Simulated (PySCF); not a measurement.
# ReF6 (-2): ligand-field states

Aim: compute the ligand-field states of ReF6 (-2).

Computed with PySCF 2.14.0 and routines of our own; the level stands in each step. Atoms count from 0.

## 1. The starting structure

7 atoms, charge -2, states of the metal's open shell are computed; geometry from: model start, shaken.

## 2. Relaxing the molecule at PBE0-D3(BJ)/def2-TZVP

The job: settings as JSON, then the geometry in Å.

```
{"job": {"xc": "PBE0", "basis": "def2-TZVP", "d3": "d3bj", "grid": 1, "maxiter": 45, "solvent": "water", "kind": "geom"}, "charge": -2, "metal": "Re", "open_shell": "d3"}
Re     0.000020     0.004480    -0.004110
F     -0.013360    -0.006820     1.915130
F      0.000900     0.020100    -1.937380
F      1.920690     0.007350     0.005350
F     -1.928420    -0.013960    -0.000440
F      0.010430     1.909840    -0.006860
F     -0.028520    -1.949340    -0.027630
```

Started as:

```bash
OMP_NUM_THREADS=1 python lf_run.py task.json out
```

One launch serves the whole session: the jobs run in the order shown.

Output:

```text
step   0  E = -677.59994373  max force = 0.030340
step   1  E = -677.60390569  max force = 0.010593
step   2  E = -677.60531585  max force = 0.001778
step   3  E = -677.60534344  max force = 0.000462
step   4  E = -677.60535351  max force = 0.000214
optimisation converged
```

Wall time 3.3 min (1 thread of Arm Neoverse V1, shared host); peak memory 1.4 GiB.

The steps of the relaxation:

```csv
step,energy from step 0 (eV),largest force component (eV/Å)
0,0.0000,1.5601
1,-0.1078,0.5447
2,-0.1462,0.0914
3,-0.1469,0.0238
4,-0.1472,0.0110
```

Distances of close pairs at the start and the end, largest changes first:

```
  bond  before (Å)  after (Å)  change (Å)
Re0–F5       1.905      1.967      +0.062
Re0–F1       1.919      1.967      +0.048
Re0–F3       1.921      1.967      +0.046
Re0–F4       1.929      1.967      +0.038
Re0–F2       1.933      1.967      +0.033
Re0–F6       1.954      1.967      +0.013
```

The end geometry stands in the next job.

```
                         at the end point                value
  point group (found at 0.08 Å tolerance)                   Oh
rotational constants (GHz, main isotopes)  1.721, 1.719, 1.717
                                     ⟨S²⟩                3.758
```

## 3. Ligand-field states: state-averaged CASSCF in water

The job: settings as JSON, then the geometry in Å.

```
{"job": {"kind": "lf", "basis": {"metal": "x2c-TZVPall", "ligand": "x2c-SVPall"}, "nevpt": true, "solvent": "water"}, "charge": -2, "metal": "Re", "open_shell": "d3"}
Re     0.000000     0.000000     0.000000
F      1.966845    -0.000000    -0.000000
F     -1.966845     0.000000     0.000000
F      0.000000     1.966845    -0.000000
F     -0.000000    -1.966845     0.000000
F      0.000000    -0.000000     1.966845
F     -0.000000     0.000000    -1.966845
```

Level: state-averaged CASSCF of the metal d shell, SC-NEVPT2 on the averaged canonical orbitals, state-interaction spin-orbit coupling.

Output:

```text
basis functions 165, electrons 131, active (3e, 5o)
stage 1: DIIS on the effective Fock matrix, level shift 0.30
cycle   1  E = -17282.8697391729  dE = -1.728e+04  max|g| = 3.380e+00
cycle   2  E = -17284.0385756890  dE = -1.169e+00  max|g| = 1.720e+00
cycle   3  E = -17286.5965565108  dE = -2.558e+00  max|g| = 8.618e-01
cycle   4  E = -17287.3054416368  dE = -7.089e-01  max|g| = 1.657e-01
cycle   5  E = -17287.3348643504  dE = -2.942e-02  max|g| = 8.081e-02
cycle   6  E = -17287.3425637341  dE = -7.699e-03  max|g| = 1.916e-02
cycle   7  E = -17287.3434418004  dE = -8.781e-04  max|g| = 1.184e-02
cycle   8  E = -17287.3435497373  dE = -1.079e-04  max|g| = 4.207e-03
cycle   9  E = -17287.3435756886  dE = -2.595e-05  max|g| = 2.314e-03
cycle  10  E = -17287.3435797755  dE = -4.087e-06  max|g| = 9.859e-04
cycle  11  E = -17287.3435812088  dE = -1.433e-06  max|g| = 4.883e-04
cycle  12  E = -17287.3435814416  dE = -2.328e-07  max|g| = 2.342e-04
cycle  13  E = -17287.3435814895  dE = -4.792e-08  max|g| = 1.198e-04
cycle  14  E = -17287.3435815065  dE = -1.697e-08  max|g| = 5.925e-05
cycle  15  E = -17287.3435815106  dE = -4.075e-09  max|g| = 3.028e-05
cycle  16  E = -17287.3435815115  dE = -9.568e-10  max|g| = 1.600e-05
cycle  17  E = -17287.3435815118  dE = -2.619e-10  max|g| = 8.535e-06
converged average energy = -17287.3435815118

 mult deg   label        CASSCF/cm-1   NEVPT2/cm-1
   4   1   4A2g                0.0           0.0
   2   2   2Eg             14308.0       12828.5
   2   3   2T1g            14822.8       13108.3
   2   3   2T2g            22939.8       20380.5
   4   3   4T2g            34098.8       36221.1
   4   3   4T1g            42067.9       42497.2
   2   1   2A1g            45352.3       46279.2
   2   3   2T2g            47430.6       47783.3
   2   3   2T1g            47987.2       48357.2
   2   2   2Eg             49664.1       49709.2
   2   3   2T1g            53199.6       52128.9
   2   3   2T2g            57609.2       55417.6
   2   1   2A2g            59715.3       57212.1
   2   2   2Eg             70078.6       66187.5
   4   3   4T1g            70576.5       74020.2
   2   3   2T1g            80991.8       83404.0
   2   3   2T2g            82442.0       83806.7
   2   3   2T1g            87541.5       87479.9
   2   3   2T2g           101965.9       98401.2
   2   2   2Eg            119067.6      121373.3

spin-orbit levels / cm-1
      0.00  x4  4A2g 0.94 2T2g 0.04
  11889.79  x4  2T1g 0.45 2Eg 0.35 2T2g 0.14
  13041.71  x4  2Eg 0.55 2T1g 0.42
  13925.46  x2  2T1g 0.97
  21739.91  x2  2T2g 0.95 4T1g 0.03
  22725.47  x4  2T2g 0.77 2T1g 0.11 2Eg 0.06
  35855.00  x2  4T2g 0.96
  36476.69  x4  4T2g 0.85 4T1g 0.07
  37141.82  x4  4T2g 0.82 4T1g 0.12
  37961.76  x2  4T2g 0.90 4T1g 0.06
  42141.47  x2  4T1g 0.74 2A1g 0.18 4T2g 0.05
  43562.17  x4  4T1g 0.79 2T2g 0.05 2T1g 0.05
  43984.21  x2  4T1g 0.84 2T2g 0.09
  44774.90  x4  4T1g 0.82 4T2g 0.13
  47211.96  x2  2T1g 0.59 2A1g 0.24 4T1g 0.06
  48029.74  x4  2T2g 0.61 2Eg 0.16 4T1g 0.09
  48481.59  x2  2T2g 0.83 4T1g 0.10 2T2g 0.03
  49381.66  x2  2A1g 0.53 2T1g 0.33 4T1g 0.12
  50539.30  x4  2T1g 0.88 4T1g 0.03
  52255.39  x4  2Eg 0.76 2T2g 0.14 2T1g 0.03
```

Wall time 22 s (1 thread of Arm Neoverse V1, shared host); peak memory 0.74 GiB.

Warnings kept with the result: strongly covalent, metal-shell active space is small for this complex.

From this job:

```
             quantity      value
spin-orbit constant ζ  3279 cm⁻¹
```

Powder susceptibility:

| T (K) | χT (cm³ K/mol) | μ(eff) |
| --- | --- | --- |
| 2 | 1.422 | 3.37 |
| 5 | 1.422 | 3.37 |
| 10 | 1.422 | 3.37 |
| 20 | 1.423 | 3.37 |
| 30 | 1.423 | 3.37 |
| 50 | 1.424 | 3.37 |
| 75 | 1.425 | 3.38 |
| 100 | 1.426 | 3.38 |
| 150 | 1.427 | 3.38 |
| 200 | 1.429 | 3.38 |
| 250 | 1.431 | 3.38 |
| 300 | 1.433 | 3.38 |

Orbitals, density, ELF and potential are computed afterwards from the orbital file.

The spin density lies nearest to Re0 81 %.

## 4. Ligand-field states: state-averaged CASSCF (basis x2c-TZVPall) in water

The job: settings as JSON, then the geometry in Å.

```
{"job": {"kind": "lf", "basis": "x2c-TZVPall", "nevpt": true, "solvent": "water"}, "charge": -2, "metal": "Re", "open_shell": "d3"}
Re     0.000000     0.000000     0.000000
F      1.966845    -0.000000    -0.000000
F     -1.966845     0.000000     0.000000
F      0.000000     1.966845    -0.000000
F     -0.000000    -1.966845     0.000000
F      0.000000    -0.000000     1.966845
F     -0.000000     0.000000    -1.966845
```

Method: state-averaged CASSCF of the metal d shell, SC-NEVPT2 on the averaged canonical orbitals, state-interaction spin-orbit coupling.

Output:

```text
basis functions 267, electrons 131, active (3e, 5o)
stage 1: DIIS on the effective Fock matrix, level shift 0.30
cycle   1  E = -17283.1406184553  dE = -1.728e+04  max|g| = 3.016e+00
cycle   2  E = -17284.4800559970  dE = -1.339e+00  max|g| = 1.690e+00
cycle   3  E = -17287.2357744030  dE = -2.756e+00  max|g| = 9.054e-01
cycle   4  E = -17288.0717255399  dE = -8.360e-01  max|g| = 9.444e-02
cycle   5  E = -17288.0907680752  dE = -1.904e-02  max|g| = 6.348e-02
cycle   6  E = -17288.0958839635  dE = -5.116e-03  max|g| = 1.869e-02
cycle   7  E = -17288.0966254854  dE = -7.415e-04  max|g| = 8.857e-03
cycle   8  E = -17288.0967084564  dE = -8.297e-05  max|g| = 3.145e-03
cycle   9  E = -17288.0967272414  dE = -1.878e-05  max|g| = 1.837e-03
cycle  10  E = -17288.0967306988  dE = -3.457e-06  max|g| = 9.812e-04
cycle  11  E = -17288.0967316703  dE = -9.715e-07  max|g| = 4.880e-04
cycle  12  E = -17288.0967318638  dE = -1.935e-07  max|g| = 2.333e-04
cycle  13  E = -17288.0967319011  dE = -3.729e-08  max|g| = 1.065e-04
cycle  14  E = -17288.0967319103  dE = -9.204e-09  max|g| = 4.775e-05
cycle  15  E = -17288.0967319122  dE = -1.823e-09  max|g| = 2.108e-05
cycle  16  E = -17288.0967319126  dE = -4.075e-10  max|g| = 9.236e-06
converged average energy = -17288.0967319126

 mult deg   label        CASSCF/cm-1   NEVPT2/cm-1
   4   1   4A2g                0.0           0.0
   2   2   2Eg             14282.2       12714.2
   2   3   2T1g            14828.5       12986.6
   2   3   2T2g            22916.9       20161.2
   4   3   4T2g            33612.1       35008.8
   4   3   4T1g            41520.5       41064.2
   2   1   2A1g            44862.2       45016.6
   2   3   2T2g            46841.0       46369.0
   2   3   2T1g            47452.4       46994.7
   2   2   2Eg             49157.9       48368.9
   2   3   2T1g            52578.8       50552.9
   2   3   2T2g            57016.1       53841.4
   2   1   2A2g            59143.2       55551.9
   2   2   2Eg             69489.2       64473.1
   4   3   4T1g            69624.4       71658.6
   2   3   2T1g            79944.1       80859.1
   2   3   2T2g            81278.8       81075.0
   2   3   2T1g            86381.5       84684.4
   2   3   2T2g           100626.3       95068.1
   2   2   2Eg            117397.5      117468.8

spin-orbit levels / cm-1
      0.00  x4  4A2g 0.94 2T2g 0.04
  11749.28  x4  2T1g 0.44 2Eg 0.35 2T2g 0.15
  12925.80  x4  2Eg 0.55 2T1g 0.42
  13805.88  x2  2T1g 0.97
  21504.86  x2  2T2g 0.95 4T1g 0.03
  22519.41  x4  2T2g 0.76 2T1g 0.11 2Eg 0.06
  34662.96  x2  4T2g 0.95
  35283.48  x4  4T2g 0.85 4T1g 0.07
  35926.64  x4  4T2g 0.81 4T1g 0.13
  36758.66  x2  4T2g 0.90 4T1g 0.06 2T1g 0.03
  40767.79  x2  4T1g 0.74 2A1g 0.18 4T2g 0.05
  42166.78  x4  4T1g 0.78 2T2g 0.05 2T1g 0.05
  42590.66  x2  4T1g 0.84 2T2g 0.09 2T2g 0.03
  43400.13  x4  4T1g 0.81 4T2g 0.14
  45881.02  x2  2T1g 0.60 2A1g 0.22 4T1g 0.06
  46641.31  x4  2T2g 0.60 2Eg 0.16 4T1g 0.09
  47070.54  x2  2T2g 0.83 4T1g 0.10 2T2g 0.04
  48091.33  x2  2A1g 0.55 2T1g 0.32 4T1g 0.11
  49190.34  x4  2T1g 0.88 4T1g 0.03
  50922.11  x4  2Eg 0.77 2T2g 0.13 2T1g 0.03
```

Wall time 40 s (1 thread of Arm Neoverse V1, shared host); peak memory 1.1 GiB.

Warnings kept with the result: strongly covalent, metal-shell active space is small for this complex.

From this job:

```
             quantity      value
spin-orbit constant ζ  3262 cm⁻¹
```

Powder susceptibility:

```
T (K)  χT (cm³ K/mol)  μ(eff)
    2           1.413    3.36
   20           1.414    3.36
  100           1.417    3.37
  300           1.424    3.38
```

## 5. Ligand-field states: state-averaged CASSCF (avg hs) in water

The job, as its differences from that of step 4:

```diff
@@ -1,2 +1,2 @@
-{"job": {"kind": "lf", "basis": "x2c-TZVPall", "nevpt": true, "solvent": "water"}, "charge": -2, "metal": "Re", "open_shell": "d3"}
+{"job": {"kind": "lf", "basis": {"metal": "x2c-TZVPall", "ligand": "x2c-SVPall"}, "nevpt": true, "solvent": "water", "avg": "hs"}, "charge": -2, "metal": "Re", "open_shell": "d3"}
 Re     0.000000     0.000000     0.000000
```

Level: state-averaged CASSCF of the metal d shell, SC-NEVPT2 on the averaged canonical orbitals, state-interaction spin-orbit coupling.

Output:

```text
basis functions 165, electrons 131, active (3e, 5o)
stage 1: DIIS on the effective Fock matrix, level shift 0.30
cycle   1  E = -17282.9053529364  dE = -1.728e+04  max|g| = 3.380e+00
cycle   2  E = -17284.2595950351  dE = -1.354e+00  max|g| = 1.705e+00
cycle   3  E = -17286.7593096530  dE = -2.500e+00  max|g| = 8.251e-01
cycle   4  E = -17287.3368312519  dE = -5.775e-01  max|g| = 2.072e-01
cycle   5  E = -17287.3799116611  dE = -4.308e-02  max|g| = 1.007e-01
cycle   6  E = -17287.3912601241  dE = -1.135e-02  max|g| = 2.091e-02
cycle   7  E = -17287.3924800021  dE = -1.220e-03  max|g| = 1.130e-02
cycle   8  E = -17287.3926303489  dE = -1.503e-04  max|g| = 5.242e-03
cycle   9  E = -17287.3926742627  dE = -4.391e-05  max|g| = 2.187e-03
cycle  10  E = -17287.3926799868  dE = -5.724e-06  max|g| = 1.410e-03
cycle  11  E = -17287.3926827582  dE = -2.771e-06  max|g| = 5.078e-04
cycle  12  E = -17287.3926830864  dE = -3.283e-07  max|g| = 2.556e-04
cycle  13  E = -17287.3926831848  dE = -9.839e-08  max|g| = 1.959e-04
cycle  14  E = -17287.3926832179  dE = -3.304e-08  max|g| = 1.095e-04
cycle  15  E = -17287.3926832281  dE = -1.024e-08  max|g| = 5.401e-05
cycle  16  E = -17287.3926832305  dE = -2.350e-09  max|g| = 2.931e-05
cycle  17  E = -17287.3926832312  dE = -7.203e-10  max|g| = 1.759e-05
cycle  18  E = -17287.3926832314  dE = -2.074e-10  max|g| = 9.807e-06
converged average energy = -17287.3926832314

 mult deg   label        CASSCF/cm-1   NEVPT2/cm-1
   4   1   4A2g                0.0           0.0
   2   2   2Eg             14563.3       12920.2
   2   3   2T1g            15070.8       13208.6
   2   3   2T2g            23305.5       20525.2
   4   3   4T2g            34124.7       36225.7
   4   3   4T1g            42174.5       42544.6
   2   1   2A1g            45590.8       46358.9
   2   3   2T2g            47693.1       47876.7
   2   3   2T1g            48263.3       48455.8
   2   2   2Eg             49966.0       49812.3
   2   3   2T1g            53524.9       52258.9
   2   3   2T2g            58030.0       55558.5
   2   1   2A2g            60111.9       57384.9
   2   2   2Eg             70663.9       66417.4
   4   3   4T1g            70700.9       74028.7
   2   3   2T1g            81286.9       83496.7
   2   3   2T2g            82729.5       83899.9
   2   3   2T1g            87916.4       87605.5
   2   3   2T2g           102498.8       98620.8
   2   2   2Eg            119462.7      121469.9

spin-orbit levels / cm-1
      0.00  x4  4A2g 0.94 2T2g 0.04
  11967.04  x4  2T1g 0.44 2Eg 0.35 2T2g 0.14
  13136.62  x4  2Eg 0.55 2T1g 0.42
  14043.44  x2  2T1g 0.97
  21912.44  x2  2T2g 0.95 4T1g 0.03
  22911.19  x4  2T2g 0.77 2T1g 0.11 2Eg 0.06
  35864.93  x2  4T2g 0.96
  36491.80  x4  4T2g 0.85 4T1g 0.07
  37160.46  x4  4T2g 0.82 4T1g 0.12
  37996.97  x2  4T2g 0.90 4T1g 0.06
  42196.60  x2  4T1g 0.73 2A1g 0.18 4T2g 0.05
  43638.29  x4  4T1g 0.79 2T2g 0.05 2T1g 0.05
  44055.20  x2  4T1g 0.84 2T2g 0.09 2T2g 0.03
  44869.71  x4  4T1g 0.82 4T2g 0.14
  47307.27  x2  2T1g 0.59 2A1g 0.23 4T1g 0.06
  48137.77  x4  2T2g 0.60 2Eg 0.16 4T1g 0.09
  48596.27  x2  2T2g 0.83 4T1g 0.10 2T2g 0.03
  49516.71  x2  2A1g 0.53 2T1g 0.32 4T1g 0.12
  50675.38  x4  2T1g 0.88 4T1g 0.03
  52410.38  x4  2Eg 0.76 2T2g 0.14
```

It took 17 s on 1 thread of Arm Neoverse V1, shared host; peak memory 0.74 GiB.

Warnings kept with the result: strongly covalent, metal-shell active space is small for this complex.

In short:

```csv
quantity,value
spin-orbit constant ζ,3316 cm⁻¹
```

Powder susceptibility:

```csv
T (K),χT (cm³ K/mol),μ(eff)
2,1.412,3.36
20,1.413,3.36
100,1.416,3.37
300,1.423,3.37
```

## 6. The runs side by side

From the NEVPT2 states (cm⁻¹; the spread is that of the fitted one-electron ligand-field levels):

```csv
step,setting,ground state,next state,orbital spread,Racah B,ζ,"μ(eff), 300 K"
3,as given,4A2g,2Eg at 12828,35580,658,3279,3.38
4,basis x2c-TZVPall,4A2g,2Eg at 12714,34431,640,3262,3.38
5,avg hs,4A2g,2Eg at 12920,35557,667,3316,3.37
```

## 7. Outcome

```
                                                         quantity                 value
                                                      point group                    Oh
                             rotational constants (main isotopes)  1.72, 1.72, 1.72 GHz
   spin-orbit constant ζ (step 3, state-averaged CASSCF in water)             3279 cm⁻¹
ground multiplicity, μ(eff) at 300 K (step 3, 6 donors at 1.97 Å)            4, 3.38 μB
ground multiplicity, μ(eff) at 300 K (step 4, 6 donors at 1.97 Å)            4, 3.38 μB
ground multiplicity, μ(eff) at 300 K (step 5, 6 donors at 1.97 Å)            4, 3.37 μB
```

**Reading.** Over 4 steps the energy fell by 0.147 eV; of the close pairs, Re0–F5 changed most, 1.905 to 1.967 Å. No frequency check was run at this level, so the end point may be a saddle. In step 3, χT goes from 1.42 at 2 K to 1.43 cm³ K/mol at 300 K: nearly flat, so one level governs the whole range. The bonding is strongly covalent, and an active space of the metal's shell alone is small for it, so these values are rough.
